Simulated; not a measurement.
# HfSi: further runs on the relaxed cell

Computed with an electronic-structure code (DFT PBE, scalar-relativistic, plane waves, PAW, unless a step's input says otherwise).

### Step 1. Starting point

It takes space group Pnma (No. 62, orthorhombic). Conventional cell: a = 6.897 Å, b = 3.795 Å, c = 5.248 Å, α = 90.00°, β = 90.00°, γ = 90.00°. Around Hf (site symmetry m) lie 7 Si at 2.71 to 2.89 Å. Si (site symmetry m) is surrounded by 2 Si at 2.47 Å and 7 Hf at 2.71 to 2.89 Å.

As a file:

```cif
data_structure
_symmetry_space_group_name_H-M 'Pnma'
_symmetry_Int_Tables_number 62
_cell_length_a 6.8967
_cell_length_b 3.7949
_cell_length_c 5.2480
_cell_angle_alpha 90.000
_cell_angle_beta 90.000
_cell_angle_gamma 90.000
_cell_volume 137.35
loop_
_atom_site_label
_atom_site_type_symbol
_atom_site_symmetry_multiplicity
_atom_site_Wyckoff_symbol
_atom_site_fract_x
_atom_site_fract_y
_atom_site_fract_z
_atom_site_occupancy
Hf1 Hf 4 c 0.17573 0.25000 0.12642 1
Si1 Si 4 c 0.04313 0.25000 0.64011 1
```

It is the result of an earlier relaxation at this level (volume 17.17 Å³/atom; gap on the mesh: none (metal)).

### Step 2. Back to the database's cell

Input file input.yaml:

```yaml
crystal:
  lattice:
    - [6.889, 0.0, 0.0]
    - [0.0, 3.772, 0.0]
    - [0.0, 0.0, 5.223]
  atoms:
    - { symbol: Hf, position: [0.178, 0.25, 0.124] }
    - { symbol: Hf, position: [0.322, 0.75, 0.624] }
    - { symbol: Hf, position: [0.678, 0.25, 0.376] }
    - { symbol: Hf, position: [0.822, 0.75, 0.876] }
    - { symbol: Si, position: [0.04, 0.25, 0.63] }
    - { symbol: Si, position: [0.46, 0.75, 0.13] }
    - { symbol: Si, position: [0.54, 0.25, 0.87] }
    - { symbol: Si, position: [0.96, 0.75, 0.37] }
basis:
  ecutwfc: 420
kpoints:
  mp_grid: { grid: [6, 10, 8] }
hamiltonian:
  xc: pbe
scf:
  occupations: { method: gaussian, width: 0.1 }
output:
  forces: true
  stress: true
  eigenvalues: true
  populations: true
```

Started as:

```bash
$ dft run input.yaml --threads 2 --pin off --max-ram 5120MiB --backend cpu --events-out ev --progress --plain --runs-dir out
```

Q: Estimate wall time and peak memory on 2 threads of Intel Xeon Platinum 8488C (Sapphire Rapids), shared host.

About 28 s, with a peak of 1 GiB.
